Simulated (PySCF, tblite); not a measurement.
# C₂H₄O₂Se: tautomers, NMR shifts, electronic excitations, part 4 of 4

tblite 0.8.0 and PySCF 2.14.0. Atoms count from 0. The steps go on from the part before.

## (29) Single point (C₂H₄O₂Se): M06-2X/aug-cc-pVDZ in methanol

Geometry: PBE0-D3(BJ)/def2-SVP.

The job: settings as JSON, then the geometry in Å.

```
{"job": {"kind": "sp", "xc": "M06-2X", "basis": "aug-cc-pVDZ", "grid": 3, "solvent": "methanol"}, "charge": 0, "multiplicity": 1}
O      1.698638    -0.818067    -0.653103
C      0.718152    -0.147854    -0.476473
O      0.698171     1.179930    -0.665277
C     -0.618089    -0.662567    -0.023873
Se    -0.986464    -0.191507     1.841158
H      1.597243     1.433078    -0.925814
H     -1.425933    -0.276804    -0.659605
H     -0.602353    -1.758168    -0.059910
H     -1.051411     1.252860     1.571920
```

The program printed:

```text
final grid: 116056 points
cycle   1  E = -2630.5952051636  dE = -1.147e-03  |g| = 3.278e-02  |ddm| = 3.150e-01
cycle   2  E = -2630.5950892554  dE =  1.159e-04  |g| = 4.358e-02  |ddm| = 1.201e-01
cycle   3  E = -2630.5954357356  dE = -3.465e-04  |g| = 4.036e-03  |ddm| = 5.142e-02
cycle   4  E = -2630.5954400143  dE = -4.279e-06  |g| = 1.556e-03  |ddm| = 1.170e-02
cycle   5  E = -2630.5954406555  dE = -6.412e-07  |g| = 6.495e-04  |ddm| = 5.142e-03
cycle   6  E = -2630.5954407477  dE = -9.220e-08  |g| = 1.271e-04  |ddm| = 1.442e-03
cycle   7  E = -2630.5954407532  dE = -5.563e-09  |g| = 4.287e-05  |ddm| = 3.805e-04
converged SCF energy = -2630.5954407532
```

It took 14 s on 1 thread of Arm Neoverse V1, shared host; peak memory 0.63 GiB.

## (30) Single point (C2H4O2Se, OC(O)=C[SeH]): M06-2X/aug-cc-pVDZ

Geometry: PBE0-D3(BJ)/def2-SVP.

The job: settings as JSON, then the geometry in Å.

```
{"job": {"kind": "sp", "xc": "M06-2X", "basis": "aug-cc-pVDZ", "grid": 3}, "charge": 0, "multiplicity": 1}
O     -0.457507     1.135281     1.031535
C     -0.513610     0.230042     0.062480
O     -1.658240     0.333230    -0.637712
C      0.453127    -0.674612    -0.195511
Se     1.990331    -0.873402     0.882206
H     -1.299883     1.607044     1.047163
H     -1.693155    -0.368085    -1.298738
H      0.311790    -1.361940    -1.033293
H      2.896000    -0.015524     0.089704
```

The program printed:

```text
coarse grid: 37944 points
cycle   1  E = -2630.4568853276  dE =  1.112e-01  |g| = 6.601e-01  |ddm| = 7.446e+00
cycle   2  E = -2630.4592558340  dE = -2.371e-03  |g| = 6.983e-01  |ddm| = 2.160e+00
cycle   3  E = -2630.5465435331  dE = -8.729e-02  |g| = 5.355e-02  |ddm| = 1.041e+00
cycle   4  E = -2630.5470735418  dE = -5.300e-04  |g| = 2.122e-02  |ddm| = 1.329e-01
cycle   5  E = -2630.5471673185  dE = -9.378e-05  |g| = 9.181e-03  |ddm| = 6.501e-02
cycle   6  E = -2630.5471880338  dE = -2.072e-05  |g| = 2.090e-03  |ddm| = 1.994e-02
cycle   7  E = -2630.5471892145  dE = -1.181e-06  |g| = 6.129e-04  |ddm| = 6.249e-03
final grid: 116056 points
cycle   8  E = -2630.5468738007  dE = -5.345e-06  |g| = 1.334e-03  |ddm| = 4.408e-02
cycle   9  E = -2630.5468736560  dE =  1.447e-07  |g| = 1.640e-03  |ddm| = 7.503e-03
cycle  10  E = -2630.5468743287  dE = -6.727e-07  |g| = 1.700e-04  |ddm| = 3.384e-03
cycle  11  E = -2630.5468743350  dE = -6.328e-09  |g| = 1.036e-04  |ddm| = 5.623e-04
cycle  12  E = -2630.5468743374  dE = -2.336e-09  |g| = 1.601e-05  |ddm| = 2.406e-04
converged SCF energy = -2630.5468743374
```

Run time: 14 s. Hardware: 1 thread of Arm Neoverse V1, shared host; peak memory 0.63 GiB.

## (31) Single point (C₂H₄O₂Se, OC(O)=C[SeH]): M06-2X/aug-cc-pVDZ in methanol

Geometry: PBE0-D3(BJ)/def2-SVP.

The job, as its differences from that of step 30:

```diff
@@ -1,2 +1,2 @@
-{"job": {"kind": "sp", "xc": "M06-2X", "basis": "aug-cc-pVDZ", "grid": 3}, "charge": 0, "multiplicity": 1}
+{"job": {"kind": "sp", "xc": "M06-2X", "basis": "aug-cc-pVDZ", "grid": 3, "solvent": "methanol"}, "charge": 0, "multiplicity": 1}
 O     -0.457507     1.135281     1.031535
```

The program printed:

```text
final grid: 116056 points
cycle   1  E = -2630.5612910222  dE = -1.702e-03  |g| = 2.396e-02  |ddm| = 4.100e-01
cycle   2  E = -2630.5613824288  dE = -9.141e-05  |g| = 2.173e-02  |ddm| = 1.551e-01
cycle   3  E = -2630.5614741307  dE = -9.170e-05  |g| = 4.227e-03  |ddm| = 3.723e-02
cycle   4  E = -2630.5614786772  dE = -4.546e-06  |g| = 1.399e-03  |ddm| = 1.407e-02
cycle   5  E = -2630.5614794079  dE = -7.307e-07  |g| = 4.275e-04  |ddm| = 7.848e-03
cycle   6  E = -2630.5614794492  dE = -4.133e-08  |g| = 1.308e-04  |ddm| = 1.299e-03
cycle   7  E = -2630.5614794540  dE = -4.732e-09  |g| = 3.404e-05  |ddm| = 4.493e-04
converged SCF energy = -2630.5614794540
```

Wall time 14 s (1 thread of Arm Neoverse V1, shared host); peak memory 0.64 GiB.

## (32) Single point (C₂H₄O₂Se, OC(O)C=[Se]): M06-2X/aug-cc-pVDZ

Geometry: PBE0-D3(BJ)/def2-SVP.

The job: settings as JSON, then the geometry in Å.

```
{"job": {"kind": "sp", "xc": "M06-2X", "basis": "aug-cc-pVDZ", "grid": 3}, "charge": 0, "multiplicity": 1}
O     -0.970280    -0.705552     0.843492
C     -0.245221     0.285622     0.182410
O     -0.808023     0.623470    -1.043263
C      1.146290    -0.207371    -0.110001
Se     2.601541     0.294688     0.711169
H     -1.008602    -1.477247     0.262765
H     -0.204106     1.137872     0.882338
H     -1.664115     1.034267    -0.872853
H      1.180112    -0.970921    -0.904441
```

The program printed:

```text
coarse grid: 37944 points
cycle   1  E = -2630.4111836029  dE = -1.068e-02  |g| = 7.508e-01  |ddm| = 6.286e+00
cycle   2  E = -2630.3362620500  dE =  7.492e-02  |g| = 9.724e-01  |ddm| = 2.320e+00
cycle   3  E = -2630.5286669536  dE = -1.924e-01  |g| = 1.308e-01  |ddm| = 1.468e+00
cycle   4  E = -2630.5322033644  dE = -3.536e-03  |g| = 6.667e-02  |ddm| = 2.945e-01
cycle   5  E = -2630.5333932284  dE = -1.190e-03  |g| = 8.206e-03  |ddm| = 1.289e-01
cycle   6  E = -2630.5334132158  dE = -1.999e-05  |g| = 2.453e-03  |ddm| = 2.534e-02
cycle   7  E = -2630.5334149998  dE = -1.784e-06  |g| = 9.065e-04  |ddm| = 7.213e-03
final grid: 116056 points
cycle   8  E = -2630.5333093936  dE = -5.517e-06  |g| = 1.033e-03  |ddm| = 3.520e-02
cycle   9  E = -2630.5333095908  dE = -1.972e-07  |g| = 8.906e-04  |ddm| = 4.986e-03
cycle  10  E = -2630.5333097632  dE = -1.724e-07  |g| = 1.511e-04  |ddm| = 1.575e-03
cycle  11  E = -2630.5333097727  dE = -9.485e-09  |g| = 1.503e-04  |ddm| = 6.629e-04
cycle  12  E = -2630.5333097795  dE = -6.789e-09  |g| = 2.785e-05  |ddm| = 3.135e-04
converged SCF energy = -2630.5333097795
```

Wall time 15 s (1 thread of Arm Neoverse V1, shared host); peak memory 0.63 GiB.

## (33) Single point (C₂H₄O₂Se, OC(O)C=[Se]): M06-2X/aug-cc-pVDZ in methanol

Geometry: PBE0-D3(BJ)/def2-SVP.

The job, as its differences from that of step 32:

```diff
@@ -1,2 +1,2 @@
-{"job": {"kind": "sp", "xc": "M06-2X", "basis": "aug-cc-pVDZ", "grid": 3}, "charge": 0, "multiplicity": 1}
+{"job": {"kind": "sp", "xc": "M06-2X", "basis": "aug-cc-pVDZ", "grid": 3, "solvent": "methanol"}, "charge": 0, "multiplicity": 1}
 O     -0.970280    -0.705552     0.843492
```

The program printed:

```text
final grid: 116056 points
cycle   1  E = -2630.5464711042  dE = -1.338e-03  |g| = 2.253e-02  |ddm| = 3.164e-01
cycle   2  E = -2630.5464937809  dE = -2.268e-05  |g| = 2.341e-02  |ddm| = 1.178e-01
cycle   3  E = -2630.5466249888  dE = -1.312e-04  |g| = 5.120e-03  |ddm| = 4.413e-02
cycle   4  E = -2630.5466325637  dE = -7.575e-06  |g| = 1.466e-03  |ddm| = 1.460e-02
cycle   5  E = -2630.5466333708  dE = -8.071e-07  |g| = 8.479e-04  |ddm| = 6.721e-03
cycle   6  E = -2630.5466335737  dE = -2.029e-07  |g| = 1.679e-04  |ddm| = 2.298e-03
cycle   7  E = -2630.5466335934  dE = -1.968e-08  |g| = 6.523e-05  |ddm| = 7.915e-04
cycle   8  E = -2630.5466335985  dE = -5.080e-09  |g| = 2.395e-05  |ddm| = 4.437e-04
converged SCF energy = -2630.5466335985
```

Wall time 15 s (1 thread of Arm Neoverse V1, shared host); peak memory 0.65 GiB.

## (34) Tautomers: M06-2X/aug-cc-pVDZ

This step combines the energies above: geometries from PBE0-D3(BJ)/def2-SVP, zero-point and thermal terms from PBE0-D3(BJ)/def2-SVP.

The job: settings as JSON, then the geometry in Å.

```
{"job": {"kind": "ta", "tautomers": ["OC(O)=C[SeH]", "OC(O)C=[Se]"], "geom": {"xc": "PBE0", "basis": "def2-SVP", "d3": "d3bj", "grid": 1}, "hess": 1, "level": {"xc": "M06-2X", "basis": "aug-cc-pVDZ", "grid": 3, "solvents": ["methanol"]}}, "charge": 0, "multiplicity": 1}
O      1.698638    -0.818067    -0.653103
C      0.718152    -0.147854    -0.476473
O      0.698171     1.179930    -0.665277
C     -0.618089    -0.662567    -0.023873
Se    -0.986464    -0.191507     1.841158
H      1.597243     1.433078    -0.925814
H     -1.425933    -0.276804    -0.659605
H     -0.602353    -1.758168    -0.059910
H     -1.051411     1.252860     1.571920
```

Output (the driver's rows laid out field by field):

```text
tautomers, M06-2X/aug-cc-pVDZ // PBE0-D3(BJ)/def2-SVP

row 1
  formula                 C2H4O2Se
  charge                  0
  multiplicity            1
  smiles                  O=C(O)C[SeH]
  kept                    yes
  pieces                  1
  point_group             C1
  electronic              0.0
  enthalpy                0.0
  free_energy             0.0
  solution                methanol 0.0
  share_gas               1.0
  share_solution          methanol 1.0

row 2
  formula                 C2H4O2Se
  charge                  0
  multiplicity            1
  smiles                  OC(O)=C[SeH]
  kept                    yes
  pieces                  1
  point_group             C1
  electronic              95.19
  enthalpy                93.78
  free_energy             92.7
  solution                methanol 86.68
  share_gas               5.75e-17
  share_solution          methanol 6.521e-16

row 3
  formula                 C2H4O2Se
  charge                  0
  multiplicity            1
  smiles                  OC(O)C=[Se]
  kept                    yes
  pieces                  1
  point_group             C1
  electronic              130.81
  enthalpy                137.32
  free_energy             137.97
  solution                methanol 135.31
  share_gas               6.741e-25
  share_solution          methanol 1.971e-24
```

Wall time 88 s (1 thread of Arm Neoverse V1, shared host); peak memory 0.65 GiB.

Energies above the first form (kJ/mol, gas phase, 298 K for the thermal columns):

```tsv
no.	tautomer	electronic	enthalpy	free energy
form 0	O=C(O)C[SeH]	0.0	0.0	0.0
form 1	OC(O)=C[SeH]	95.2	93.8	92.7
form 2	OC(O)C=[Se]	130.8	137.3	138.0
```

Free energies in a continuum (kJ/mol, same sign): methanol: form 0 0.0, form 1 86.7, form 2 135.3.

Shares at 298 K in the gas phase: 0: 100 %, 1: 0 %, 2: 0 %.

## (35) What came out

The summary covers parts 1 to 4.

```
                                                                   quantity                        value
                                  strongest single infrared mode (GFN2-xTB)        1801 cm⁻¹, 500 km/mol
                                               zero-point energy (GFN2-xTB)                35.5 kcal/mol
                                                                point group                           C1
                                       rotational constants (main isotopes)         7.93, 1.55, 1.43 GHz
                         ΔH above the first form, form 0 (M06-2X/def2-TZVP)                   0.0 kJ/mol
                         ΔH above the first form, form 1 (M06-2X/def2-TZVP)                  98.5 kJ/mol
                         ΔH above the first form, form 2 (M06-2X/def2-TZVP)                 145.1 kJ/mol
                                $^{13}$C shifts against TMS (PBE0/pcSseg-1)              173.8, 24.7 ppm
$^{1}$H shifts against TMS (PBE0/pcSseg-1, means over atoms taken as alike)         5.47, 2.77, 2.69 ppm
                                $^{17}$O shifts against H2O (PBE0/pcSseg-1)             446.4, 208.9 ppm
                             $^{77}$Se shifts against Me2Se (PBE0/pcSseg-1)                        5 ppm
                                           lowest singlet (B3LYP/def2-SVPD)  4.33 eV (286 nm), f = 0.006
                                   brightest single state of those computed  state 2, 5.18 eV, f = 0.028
                       ΔH above the first form, form 0 (M06-2X/aug-cc-pVDZ)                   0.0 kJ/mol
                       ΔH above the first form, form 1 (M06-2X/aug-cc-pVDZ)                  93.8 kJ/mol
```

**Reading.** No mode is imaginary among the 21: a minimum at this level. The strongest single mode, at 1801 cm⁻¹, moves mainly C1 and O0. Unscaled tight-binding wavenumbers are off by several per cent, some by more. Its intensities can rank the bands wrongly. The optimisation took 7 steps and gained 0.054 eV; among the close pairs (by a distance rule), Se4–H8 changed most, from 1.445 to 1.471 Å (PBE0/def2-SVP). Steps that list no spin-orbit terms leave them out, which matters at and beside the heavy atoms. At M06-2X/def2-TZVP the ΔH above the first form runs from 0.0 kJ/mol (form 0) to 145.1 kJ/mol (form 2). At PBE0/pcSseg-1: Shielding is most anisotropic at Se4 (span 953 ppm, paramagnetic term -1232 ppm). The lowest singlet, at 4.33 eV, is HOMO→LUMO 0.98 and is weak; of the 6 states computed, the strongest absorption comes from state 2 at 5.18 eV. At M06-2X/aug-cc-pVDZ the ΔH above the first form runs from 0.0 kJ/mol (form 0) to 137.3 kJ/mol (form 2).
